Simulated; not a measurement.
# Selenium, beta-Sn type under LDA: structure, energy and stiffness

Aim: take selenium in the beta-Sn type structure, relax it, solve it on a dense k-mesh, switch on spin-orbit coupling, then scale the cell to 7 volumes from 88 to 112 % of the relaxed one and try a fit of the equation of state. The k-meshes are 12×12×8 for the relaxation; 23×23×12 for the dense run; 14×14×7 for spin-orbit coupling; 16×16×8 for the volumes.

Computed with an electronic-structure code (DFT LDA (PW92), plane waves (420 eV) with PAW, scalar-relativistic; the PAW data stem from PBE, with regenerated cores, unless a step says otherwise).

### 1 The structure to begin with

The structure is tetragonal, space group I4_1/amd (No. 141). Conventional cell: a = 5.515 Å, b = 5.515 Å, c = 3.011 Å, α = 90.00°, β = 90.00°, γ = 90.00°. Around Se (site symmetry -4m2) lie 6 Se at 2.86 to 3.01 Å.

As a file:

```cif
data_structure
_symmetry_space_group_name_H-M 'I4_1/amd:1'
_symmetry_Int_Tables_number 141
_cell_length_a 5.5152
_cell_length_b 5.5152
_cell_length_c 3.0113
_cell_angle_alpha 90.000
_cell_angle_beta 90.000
_cell_angle_gamma 90.000
_cell_volume 91.60
loop_
_atom_site_label
_atom_site_type_symbol
_atom_site_symmetry_multiplicity
_atom_site_Wyckoff_symbol
_atom_site_fract_x
_atom_site_fract_y
_atom_site_fract_z
_atom_site_occupancy
Se1 Se 4 a 0.00000 0.00000 0.00000 1
```

### 2 Relaxing cell and atoms

input.yaml

```yaml
crystal:
  lattice:
    - [-2.7576008224, 2.7576008224, 1.5056500491]
    - [2.7576008224, -2.7576008224, 1.5056500491]
    - [2.7576008224, 2.7576008224, -1.5056500491]
  atoms:
    - { symbol: Se, position: [0.0, 0.0, 0.0] }
    - { symbol: Se, position: [0.75, 0.25, 0.5] }
hamiltonian:
  xc: lda
  pseudopotentials:
    kind: paw
    paw:
      Se: "pseudopotentials/Se.paw"
basis:
  ecutwfc: 420
  fft_grid_basis: typed
kpoints:
  mp_grid: { grid: [12, 12, 8], shift: [0, 0, 0] }
magnetization:
  spin_polarized: false
scf:
  occupations: { method: fermi_dirac, width: 0.1 }
relax:
  max_steps: 60
  f_tol: 0.01
  cell: {}
```

On the command line:

```console
$ dft run input.yaml --threads 2 --pin off --max-ram 5120MiB --backend cpu --events-out ev --progress --plain --runs-dir out
```

What it wrote:

```text
Warning: <dir> the record states the generating functional pbe (its physics header spells it `PBE`), which answers neither for hamiltonian.xc's functional nor for the lda family's — results may be inconsistent (PPs are generated against a specific XC)
Warning: crystal.symmetry: narrowed to the stabiliser of the k-point mesh — unitary ops 16 → 4; excluded 12 operations that carry a point of the 12×12×8 mesh (shift [0, 0, 0]) off the mesh (the run samples exactly the mesh kpoints.mp_grid names, as under crystal.symmetry.detect: false, and its converged state has the mesh's symmetry, not the crystal's; ε∞, the Born charges and the force constants of a linear response (`dielectric:` by the response, `phonons.method: dfpt`) are averaged over those of the crystal's operations that the state keeps within a tolerance, where `mesh_tensors`, `unaveraged_element` or `gamma_mean_max_change_ev_ang2` stands beside them; a row that `dielectric.field_direction` solves alone is averaged likewise, with nothing beside; a Γ-centred mesh of equal divisions is mapped onto itself by every operation and keeps the whole group, as does a half-shifted one under kpoints.further_shifts: images)
Warning: RAYON_NUM_THREADS=2 ignored (pool sized by the plan → 2); use --threads N
Engine: dft, x86_64-unknown-linux-gnu
Pseudopotentials: kind: paw
Pseudopotential: Se, paw, valence charge 16, recommended cutoff 420 eV (normal), <dir>
Functional definition: SPW92
  exchange = slater_x
  correlation = pw_c
Crystal: 2 atoms, lattice volume = 45.798 Å³
Basis set: ecut = 420 eV, 877 PW (Γ)
Bands: 20, of which v1, the nominal top of the filled ones, is band 16 counted from 1 (15 counted from 0)
Symmetry: 4 space group operations
k-points: 320 of 1152
Non-local potential: Se, projectors of the file, l = 0: 2, l = 1: 2, l = 2: 3, l = 3: 1
PAW form: soft (Blöchl's): semilocal exchange-correlation on the pseudo side does not see the compensation charge
PAW frozen core: Se, regenerated for the run's functional, and the local potential with it (the file was generated under x = pbe(κ = 0.804, μ = 0.2195149727645171), c = pbe(β = 0.06672455060314922))
PAW one-centre angular grid: Se, 590 points (default); XC on 64 Gauss nodes
Initial density: superposition of atomic densities (neutral atoms: chi_scale 0, normalization atom), corrected by the library's trained network
Initial wavefunctions: pseudopotential atomic-orbital guess
Functional: x = slater, c = lda
SCF iter   1: F=—  HF=-10765.807666 eV  |F-HF|=—  |Δ(HF+E_count)|=         —  Δρ=5.03e-3  dr2=5.94e-3  ethr=1.77e-3  ⟨swp⟩=5.2  Hψ=28783  notcnv=0
preconditioner: auto → Kerker (q_TF=auto, 2.570 Å⁻¹)  [metal: Δε(μ)=0.008 eV  Ē_g=10.842 eV  σ=0.100 eV  W_gap=0.02  n_scr=16 (ndim 8)  ℏωp=19.0 eV  f_vac=0.000  D(μ)=1.22/eV (n_scr^D=4)]
SCF iter   2: F=—  HF=-10765.805835 eV  |F-HF|=—  |Δ(HF+E_count)|=   1.83e-3  Δρ=2.84e-3  dr2=2.25e-3  ethr=1.86e-5  ⟨swp⟩=1.0  Hψ=8982  notcnv=0
SCF iter   3: F=—  HF=-10765.805023 eV  |F-HF|=—  |Δ(HF+E_count)|=   8.12e-4  Δρ=3.57e-4  dr2=7.12e-5  ethr=7.04e-6  ⟨swp⟩=2.0  Hψ=8270  notcnv=0
SCF iter   4: F=—  HF=-10765.804980 eV  |F-HF|=—  |Δ(HF+E_count)|=   4.31e-5  Δρ=1.37e-4  dr2=7.11e-6  ethr=2.23e-7  ⟨swp⟩=2.0  Hψ=11377  notcnv=0
SCF iter   5: F=—  HF=-10765.804977 eV  |F-HF|=—  |Δ(HF+E_count)|=   3.01e-6  Δρ=3.55e-5  dr2=3.99e-7  ethr=2.22e-8  ⟨swp⟩=2.0  Hψ=11550  notcnv=0
SCF iter   6: F=-10765.804977 eV  HF=-10765.804977 eV  |F-HF|=1.88e-8  |Δ(HF+E_count)|=   1.63e-8  Δρ=8.88e-6  dr2=5.22e-8  ethr=3.13e-10  ⟨swp⟩=4.4  Hψ=23780  notcnv=0
SCF 1 converged in 6 iterations: F = -10765.804977 eV  dr2 = 5.22e-8
relax step   1: F+E_penalty+E_count = -10765.80497721 eV  Δ(F+E_penalty+E_count) = +0.000e0 eV  max|allowed force component| = 2.820e-3 eV/Å  Δτ_max = 0.0000 Å  P = -5.846 GPa  Ω = 45.798 Å³  (6 SCF iters, dr2 threshold 1.00e-7 eV, accepted)
Crystal: 2 atoms, lattice volume = 40.904 Å³
Basis set: ecut = 420 eV, 789 PW (Γ)
Initial density: handed on by an earlier stage of this run
Initial wavefunctions: those handed on with the density
iter 1 solved again at ethr=1.83e-5 eV; its pass at ethr=3.10e-3 eV (dr2=5.85e-3 eV) is discarded
SCF iter   1: F=—  HF=-10765.884291 eV  |F-HF|=—  |Δ(HF+E_count)|=         —  Δρ=3.57e-3  dr2=5.87e-3  ethr=1.83e-5  ⟨swp⟩=1.7  Hψ=36833  notcnv=0
preconditioner: auto → Kerker (q_TF=auto, 2.619 Å⁻¹)  [metal: Δε(μ)=0.041 eV  Ē_g=11.384 eV  σ=0.100 eV  W_gap=0.10  n_scr=16 (ndim 8)  ℏωp=20.1 eV  f_vac=0.000  D(μ)=1.14/eV (n_scr^D=4)]
SCF iter   2: F=—  HF=-10765.882815 eV  |F-HF|=—  |Δ(HF+E_count)|=   1.48e-3  Δρ=2.22e-3  dr2=2.51e-3  ethr=1.83e-5  ⟨swp⟩=2.0  Hψ=10705  notcnv=0
SCF iter   3: F=—  HF=-10765.882035 eV  |F-HF|=—  |Δ(HF+E_count)|=   7.79e-4  Δρ=6.72e-4  dr2=2.78e-4  ethr=7.84e-6  ⟨swp⟩=2.4  Hψ=9195  notcnv=0
SCF iter   4: F=—  HF=-10765.881910 eV  |F-HF|=—  |Δ(HF+E_count)|=   1.26e-4  Δρ=2.65e-4  dr2=1.74e-5  ethr=8.69e-7  ⟨swp⟩=2.0  Hψ=11518  notcnv=0
SCF iter   5: F=—  HF=-10765.881911 eV  |F-HF|=—  |Δ(HF+E_count)|=   1.67e-6  Δρ=3.12e-5  dr2=3.29e-7  ethr=5.43e-8  ⟨swp⟩=2.8  Hψ=11902  notcnv=0
SCF iter   6: F=-10765.881911 eV  HF=-10765.881911 eV  |F-HF|=8.84e-9  |Δ(HF+E_count)|=   1.21e-7  Δρ=7.61e-6  dr2=2.26e-8  ethr=6.25e-10  ⟨swp⟩=4.0  Hψ=22755  notcnv=0
SCF 2 converged in 6 iterations: F = -10765.881911 eV  dr2 = 2.26e-8
relax step   2: F+E_penalty+E_count = -10765.88191146 eV  Δ(F+E_penalty+E_count) = -7.693e-2 eV  max|allowed force component| = 2.743e-3 eV/Å  Δτ_max = 0.0002 Å  P = +2.339 GPa  Ω = 40.904 Å³  energy of the carried Pulay correction = +9.897e-4 eV  (6 SCF iters, dr2 threshold 2.00e-7 eV, accepted)
Crystal: 2 atoms, lattice volume = 41.910 Å³
Basis set: ecut = 420 eV, 805 PW (Γ)
iter 1 solved again at ethr=2.16e-6 eV; its pass at ethr=3.10e-3 eV (dr2=6.90e-4 eV) is discarded
SCF iter   1: F=—  HF=-10765.898438 eV  |F-HF|=—  |Δ(HF+E_count)|=         —  Δρ=1.26e-3  dr2=6.67e-4  ethr=2.16e-6  ⟨swp⟩=2.0  Hψ=38353  notcnv=0
preconditioner: auto → Kerker (q_TF=auto, 2.608 Å⁻¹)  [metal: Δε(μ)=0.010 eV  Ē_g=11.257 eV  σ=0.100 eV  W_gap=0.03  n_scr=16 (ndim 8)  ℏωp=19.9 eV  f_vac=0.000  D(μ)=1.19/eV (n_scr^D=4)]
SCF iter   2: F=—  HF=-10765.898275 eV  |F-HF|=—  |Δ(HF+E_count)|=   1.63e-4  Δρ=7.67e-4  dr2=2.81e-4  ethr=2.08e-6  ⟨swp⟩=1.2  Hψ=6857  notcnv=0
SCF iter   3: F=—  HF=-10765.898186 eV  |F-HF|=—  |Δ(HF+E_count)|=   8.87e-5  Δρ=1.77e-4  dr2=1.87e-5  ethr=8.78e-7  ⟨swp⟩=2.2  Hψ=8938  notcnv=0
SCF iter   4: F=—  HF=-10765.898177 eV  |F-HF|=—  |Δ(HF+E_count)|=   9.24e-6  Δρ=1.01e-4  dr2=3.27e-6  ethr=5.84e-8  ⟨swp⟩=2.0  Hψ=11570  notcnv=0
SCF iter   5: F=-10765.898177 eV  HF=-10765.898177 eV  |F-HF|=1.35e-8  |Δ(HF+E_count)|=   1.07e-7  Δρ=1.32e-5  dr2=6.50e-8  ethr=6.25e-10  ⟨swp⟩=3.0  Hψ=26437  notcnv=0
SCF 3 converged in 5 iterations: F = -10765.898177 eV  dr2 = 6.50e-8
relax step   3: F+E_penalty+E_count = -10765.89817694 eV  Δ(F+E_penalty+E_count) = -1.627e-2 eV  max|allowed force component| = 1.610e-2 eV/Å  Δτ_max = 0.0015 Å  P = +0.190 GPa  Ω = 41.910 Å³  energy of the carried Pulay correction = +7.684e-4 eV  (5 SCF iters, dr2 threshold 2.00e-7 eV, accepted)
[... from here on, the SCF cycles and remarks between the steps are left out ...]
relax step   4: F+E_penalty+E_count = -10765.92988666 eV  Δ(F+E_penalty+E_count) = -3.171e-2 eV  max|allowed force component| = 4.803e-2 eV/Å  Δτ_max = 0.0021 Å  P = -1.968 GPa  Ω = 43.068 Å³  energy of the carried Pulay correction = +5.179e-4 eV  (6 SCF iters, dr2 threshold 2.00e-7 eV, accepted)
relax step   5: F+E_penalty+E_count = -10765.93849385 eV  Δ(F+E_penalty+E_count) = -8.607e-3 eV  max|allowed force component| = 4.564e-2 eV/Å  Δτ_max = 0.0062 Å  P = -1.061 GPa  Ω = 42.740 Å³  energy of the carried Pulay correction = +5.814e-4 eV  (5 SCF iters, dr2 threshold 2.00e-7 eV, accepted)
relax step   6: F+E_penalty+E_count = -10765.94541884 eV  Δ(F+E_penalty+E_count) = -6.925e-3 eV  max|allowed force component| = 2.475e-2 eV/Å  Δτ_max = 0.0122 Å  P = -0.424 GPa  Ω = 42.383 Å³  energy of the carried Pulay correction = +6.562e-4 eV  (5 SCF iters, dr2 threshold 2.00e-7 eV, accepted)
relax step   7: F+E_penalty+E_count = -10765.99451504 eV  Δ(F+E_penalty+E_count) = -4.910e-2 eV  max|allowed force component| = 5.090e-2 eV/Å  Δτ_max = 0.0295 Å  P = +1.160 GPa  Ω = 41.557 Å³  energy of the carried Pulay correction = +8.318e-4 eV  (6 SCF iters, dr2 threshold 2.00e-7 eV, accepted)
relax step   8: F+E_penalty+E_count = -10766.03225534 eV  Δ(F+E_penalty+E_count) = -3.774e-2 eV  max|allowed force component| = 9.032e-2 eV/Å  Δτ_max = 0.0069 Å  P = +1.096 GPa  Ω = 41.652 Å³  energy of the carried Pulay correction = +8.081e-4 eV  (5 SCF iters, dr2 threshold 2.00e-7 eV, accepted)
relax step   9: F+E_penalty+E_count = -10766.07061531 eV  Δ(F+E_penalty+E_count) = -3.836e-2 eV  max|allowed force component| = 4.920e-2 eV/Å  Δτ_max = 0.0428 Å  P = +0.988 GPa  Ω = 41.921 Å³  energy of the carried Pulay correction = +7.500e-4 eV  (6 SCF iters, dr2 threshold 2.00e-7 eV, accepted)
relax step  10: F+E_penalty+E_count = -10766.08343769 eV  Δ(F+E_penalty+E_count) = -1.282e-2 eV  max|allowed force component| = 4.271e-2 eV/Å  Δτ_max = 0.0070 Å  P = -0.498 GPa  Ω = 42.231 Å³  energy of the carried Pulay correction = +6.837e-4 eV  (6 SCF iters, dr2 threshold 2.00e-7 eV, accepted)
relax step  11: F+E_penalty+E_count = -10766.09573983 eV  Δ(F+E_penalty+E_count) = -1.230e-2 eV  max|allowed force component| = 7.237e-2 eV/Å  Δτ_max = 0.0231 Å  P = +0.289 GPa  Ω = 41.642 Å³  energy of the carried Pulay correction = +8.099e-4 eV  (6 SCF iters, dr2 threshold 2.00e-7 eV, accepted)
relax step  12: F+E_penalty+E_count = -10766.11001350 eV  Δ(F+E_penalty+E_count) = -1.427e-2 eV  max|allowed force component| = 1.634e-1 eV/Å  Δτ_max = 0.0672 Å  P = -0.812 GPa  Ω = 42.038 Å³  energy of the carried Pulay correction = +7.246e-4 eV  (6 SCF iters, dr2 threshold 2.00e-7 eV, accepted)
relax step  13: F+E_penalty+E_count = -10766.15340167 eV  Δ(F+E_penalty+E_count) = -4.339e-2 eV  max|allowed force component| = 1.258e-1 eV/Å  Δτ_max = 0.1957 Å  P = -2.199 GPa  Ω = 44.777 Å³  energy of the carried Pulay correction = +1.745e-4 eV  (7 SCF iters, dr2 threshold 2.00e-7 eV, accepted)
relax step  14: F+E_penalty+E_count = -10766.19551282 eV  Δ(F+E_penalty+E_count) = -4.211e-2 eV  max|allowed force component| = 1.869e-1 eV/Å  Δτ_max = 0.0620 Å  P = -0.314 GPa  Ω = 46.340 Å³  energy of the carried Pulay correction = -1.178e-4 eV  (6 SCF iters, dr2 threshold 2.00e-7 eV, accepted)
relax step  15: F+E_penalty+E_count = -10766.13362072 eV  Δ(F+E_penalty+E_count) = +6.189e-2 eV  max|allowed force component| = 1.518e-1 eV/Å  Δτ_max = 0.1284 Å  P = +1.394 GPa  Ω = 44.831 Å³  energy of the carried Pulay correction = +1.577e-4 eV  (7 SCF iters, dr2 threshold 2.00e-7 eV, rejected (line search))
relax step  16: F+E_penalty+E_count = -10766.20684014 eV  Δ(F+E_penalty+E_count) = -1.133e-2 eV  max|allowed force component| = 9.052e-2 eV/Å  Δτ_max = 0.0512 Å  P = +0.960 GPa  Ω = 45.595 Å³  energy of the carried Pulay correction = +1.542e-5 eV  (10 SCF iters, accepted)
relax step  17: F+E_penalty+E_count = -10766.21519485 eV  Δ(F+E_penalty+E_count) = -8.355e-3 eV  max|allowed force component| = 2.021e-2 eV/Å  Δτ_max = 0.0294 Å  P = -0.014 GPa  Ω = 46.379 Å³  energy of the carried Pulay correction = -1.284e-4 eV  (6 SCF iters, dr2 threshold 2.00e-7 eV, accepted)
relax step  18: F+E_penalty+E_count = -10766.21552045 eV  Δ(F+E_penalty+E_count) = -3.256e-4 eV  max|allowed force component| = 9.235e-3 eV/Å  Δτ_max = 0.0044 Å  P = +0.038 GPa  Ω = 46.586 Å³  energy of the carried Pulay correction = -1.654e-4 eV  (4 SCF iters, dr2 threshold 2.00e-7 eV, accepted)
relax step  19: F+E_penalty+E_count = -10766.21555527 eV  Δ(F+E_penalty+E_count) = -3.482e-5 eV  max|allowed force component| = 6.012e-4 eV/Å  Δτ_max = 0.0009 Å  P = -0.001 GPa  Ω = 46.616 Å³  energy of the carried Pulay correction = -1.709e-4 eV  (4 SCF iters, dr2 threshold 4.59e-8 eV, accepted)
relax step  20: F+E_penalty+E_count = -10766.22753809 eV  Δ(F+E_penalty+E_count) = -1.198e-2 eV  max|allowed force component| = 8.418e-4 eV/Å  Δτ_max = 0.0000 Å  P = +0.401 GPa  Ω = 46.616 Å³  stress off target by 1.13e0 GPa  SCF on the basis re-selected at this cell (its energy is not comparable with the rows above)  (7 SCF iters)
relax step  21: F+E_penalty+E_count = -10766.23120677 eV  Δ(F+E_penalty+E_count) = -3.669e-3 eV  max|allowed force component| = 1.179e-2 eV/Å  Δτ_max = 0.0032 Å  P = +0.181 GPa  Ω = 46.798 Å³  energy of the carried Pulay correction = -3.248e-5 eV  (4 SCF iters, dr2 threshold 2.00e-7 eV, accepted)
relax step  22: F+E_penalty+E_count = -10766.23128893 eV  Δ(F+E_penalty+E_count) = -8.216e-5 eV  max|allowed force component| = 3.112e-3 eV/Å  Δτ_max = 0.0005 Å  P = +0.035 GPa  Ω = 46.943 Å³  energy of the carried Pulay correction = -5.951e-5 eV  (3 SCF iters, dr2 threshold 2.00e-7 eV, accepted)
relax step  23: F+E_penalty+E_count = -10766.23129413 eV  Δ(F+E_penalty+E_count) = -5.201e-6 eV  max|allowed force component| = 1.412e-3 eV/Å  Δτ_max = 0.0013 Å  P = -0.017 GPa  Ω = 46.920 Å³  energy of the carried Pulay correction = -5.557e-5 eV  (4 SCF iters, dr2 threshold 1.09e-8 eV, accepted)
relax step  24: F+E_penalty+E_count = -10766.23129645 eV  Δ(F+E_penalty+E_count) = -2.320e-6 eV  max|allowed force component| = 2.434e-4 eV/Å  Δτ_max = 0.0006 Å  P = +0.002 GPa  Ω = 46.942 Å³  energy of the carried Pulay correction = -5.944e-5 eV  (4 SCF iters, dr2 threshold 7.43e-9 eV, accepted)
iter 1 solved again at ethr=1.17e-7 eV; its pass at ethr=3.10e-3 eV (dr2=3.74e-5 eV) is discarded
SCF iter   1: F=—  HF=-10766.231216 eV  |F-HF|=—  |Δ(HF+E_count)|=         —  Δρ=5.82e-4  dr2=3.41e-6  ethr=1.17e-7  ⟨swp⟩=2.5  Hψ=43941  notcnv=0
SCF iter   2: F=—  HF=-10766.231319 eV  |F-HF|=—  |Δ(HF+E_count)|=   1.03e-4  Δρ=2.96e-4  dr2=8.84e-7  ethr=1.07e-8  ⟨swp⟩=1.0  Hψ=6400  notcnv=0
SCF iter   3: F=—  HF=-10766.231354 eV  |F-HF|=—  |Δ(HF+E_count)|=   3.57e-5  Δρ=1.36e-6  dr2=2.44e-10  ethr=2.76e-9  ⟨swp⟩=1.0  Hψ=6400  notcnv=0
SCF iter   4: F=—  HF=-10766.231354 eV  |F-HF|=—  |Δ(HF+E_count)|=  7.29e-10  Δρ=7.59e-7  dr2=2.23e-10  ethr=1.00e-12  ⟨swp⟩=6.1  Hψ=32853  notcnv=0
SCF iter   5: F=—  HF=-10766.231354 eV  |F-HF|=—  |Δ(HF+E_count)|=  1.64e-11  Δρ=2.61e-7  dr2=4.93e-11  ethr=1.00e-12  ⟨swp⟩=1.0  Hψ=6400  notcnv=0
SCF iter   6: F=-10766.231354 eV  HF=-10766.231354 eV  |F-HF|=3.64e-12  |Δ(HF+E_count)|=  3.64e-12  Δρ=5.52e-8  dr2=2.34e-12  ethr=1.00e-12  ⟨swp⟩=5.0  Hψ=26768  notcnv=0
SCF 25 converged in 6 iterations: F = -10766.231354 eV  dr2 = 2.34e-12
relax step  25: F+E_penalty+E_count = -10766.23135434 eV  Δ(F+E_penalty+E_count) = -5.789e-5 eV  max|allowed force component| = 2.537e-4 eV/Å  Δτ_max = 0.0000 Å  P = +0.001 GPa  Ω = 46.942 Å³  stress off target by 8.17e-3 GPa  SCF on the basis re-selected at this cell (its energy is not comparable with the rows above)  (6 SCF iters)
basis re-selected at this cell: Δ(F+E_penalty+E_count) = -5.789e-5 eV, ΔP = -0.001 GPa vs the last step (what re-selecting the basis moved, of the pressure what is left beyond the Pulay correction that the steps carried, after the strain that the cell walked since its last selection, with what the two solves' SCF thresholds leave and, on support functions, any second-order correction that the steps lacked; it is no measure of the basis error at this ecutwfc). This SCF's stress stands 8.17e-3 GPa from its target on what of the cell is left free (relax.cell.stress_tol is 5.00e-2 GPa) and its largest allowed force component is 2.54e-4 eV/Å (relax.f_tol is 1.00e-2 eV/Å): within both
SCF converged after 6 iterations
Free energy (F): -10766.231354 eV
Harris-Foulkes:  -10766.231354 eV  (|F-HF|=3.64e-12)
Internal energy: -10766.202943 eV  (E = F + TS)
E sigma→0 (E₀):  -10766.217149 eV
Entropy (-TS):   -0.028411 eV (-14.206 meV/atom)
Fermi energy:    8.765271 eV
--- Per-component energies (eV) ---
  E_band       = -769.513488
  E_kinetic    = 236.156271
  E_local      = -4756.036921  (includes V_loc(G=0)·N_el)
  E_nonlocal   = -1175.212930
  E_hartree    = 2349.055844
  E_xc         = -206.601183
  E_vxc        = -196.145398  (∫ρ·V_xc dr)
  E_paw        = -3655.500440  (= ΣΔE_a)
  E_vpaw       = 423.615026  (= ΣTr[D̂ρ^β])
  E_aug_tail   = -0.001176  (compensation charges beyond the density's cutoff)
  E_ewald      = -3562.497133
  E_core_change = 4.434725  (= ΣΔE_core)
  E_smearing   = -0.028411  (= −TS)
  E_closure    = 0.000000  (closes the sum)
  Σ components = -10766.231354   (vs F -10766.231354, Δ=0.00e0)
--- Forces (eV/Å), atoms counted from 1 ---
  atom   1  Se    -0.00025371     0.00025371    -0.00000000
  atom   2  Se     0.00025371    -0.00025371     0.00000000
  max |Σ_I F_I| component: 0.00e0 eV/Å
--- Stress (GPa, compression-positive) ---
        0.002220       0.005442       0.001470
        0.005442       0.002220       0.001470
        0.001470       0.001470      -0.000275
  P = ⅓ Tr σ = 0.0014 GPa (0.014 kbar)
--- Relaxed structure (23 steps of the walk, 22 accepted, 2 SCFs on fresh bases) ---
  F+E_penalty+E_count = -10766.23135434 eV   max|allowed force component| = 2.537e-4 eV/Å   (the final SCF, on the basis selected at the relaxed cell)
  cell:  # Å, volume = 46.9422 Å³
    - [-2.825155548289987, 2.476986424191812, 1.3643942702332785]
    - [2.476986424191812, -2.825155548289987, 1.3643942702332785]
    - [3.499905727772528, 3.499905727772528, -2.002066658661997]
  atoms:
    - { symbol: Se, position: [0.05381342759557559, -0.053813427595575565, 2.0543803904914772e-17] }
    - { symbol: Se, position: [0.6961865724044245, 0.3038134275955756, 0.5000000000000001] }
```

It took 3.2 min on 2 threads of Intel Xeon Platinum 8488C (Sapphire Rapids), shared host; peak memory 0.59 GiB.

Relaxation path:

| step | energy change (meV/atom) | largest force (eV/Å) | pressure (GPa) | volume (Å³/atom) | accepted |
| --- | --- | --- | --- | --- | --- |
| 1 | 0.00 | 0.0028 | -5.85 | 22.899 | yes |
| 2 | -38.47 | 0.0027 | 2.34 | 20.452 | yes |
| 3 | -46.60 | 0.0161 | 0.19 | 20.955 | yes |
| 4 | -62.45 | 0.0480 | -1.97 | 21.534 | yes |
| 5 | -66.76 | 0.0456 | -1.06 | 21.370 | yes |
| 6 | -70.22 | 0.0247 | -0.42 | 21.192 | yes |
| 7 | -94.77 | 0.0509 | 1.16 | 20.779 | yes |
| 8 | -113.64 | 0.0903 | 1.10 | 20.826 | yes |
| 9 | -132.82 | 0.0492 | 0.99 | 20.960 | yes |
| 10 | -139.23 | 0.0427 | -0.50 | 21.115 | yes |
| 11 | -145.38 | 0.0724 | 0.29 | 20.821 | yes |
| 12 | -152.52 | 0.1634 | -0.81 | 21.019 | yes |
| 13 | -174.21 | 0.1258 | -2.20 | 22.388 | yes |
| 14 | -195.27 | 0.1869 | -0.31 | 23.170 | yes |
| 15 | -164.32 | 0.1518 | 1.39 | 22.416 | no |
| 16 | -200.93 | 0.0905 | 0.96 | 22.798 | yes |
| 17 | -205.11 | 0.0202 | -0.01 | 23.189 | yes |
| 18 | -205.27 | 0.0092 | 0.04 | 23.293 | yes |
| 19 | -205.29 | 0.0006 | 0.00 | 23.308 | yes |
| 20 | -211.28 | 0.0008 | 0.40 | 23.308 | yes |
| 21 | -213.11 | 0.0118 | 0.18 | 23.399 | yes |
| 22 | -213.16 | 0.0031 | 0.04 | 23.472 | yes |
| 23 | -213.16 | 0.0014 | -0.02 | 23.460 | yes |
| 24 | -213.16 | 0.0002 | 0.00 | 23.471 | yes |
| 25 | -213.19 | 0.0003 | 0.00 | 23.471 | yes |

Steps that repeat a cell are solved on a basis chosen anew, so their changes of energy are no gain of the relaxation.

Changes in the cell that was computed:

|  | before | after | change |
| --- | --- | --- | --- |
| a (Å) | 4.180 | 3.997 | -4.4 % |
| b (Å) | 4.180 | 3.997 | -4.4 % |
| c (Å) | 4.180 | 5.339 | +27.7 % |
| α (°) | 97.45 | 100.67 | +3.3 % |
| β (°) | 97.45 | 100.67 | +3.3 % |
| γ (°) | 137.78 | 139.41 | +1.2 % |
| volume (Å³/atom) | 22.899 | 23.471 | +2.5 % |
| shortest distance (Å) | 2.859 | 2.498 | -12.6 % |
| space group (spins left aside) | I4_1/amd | C2/c | changed |

[end of part 1 of 3]
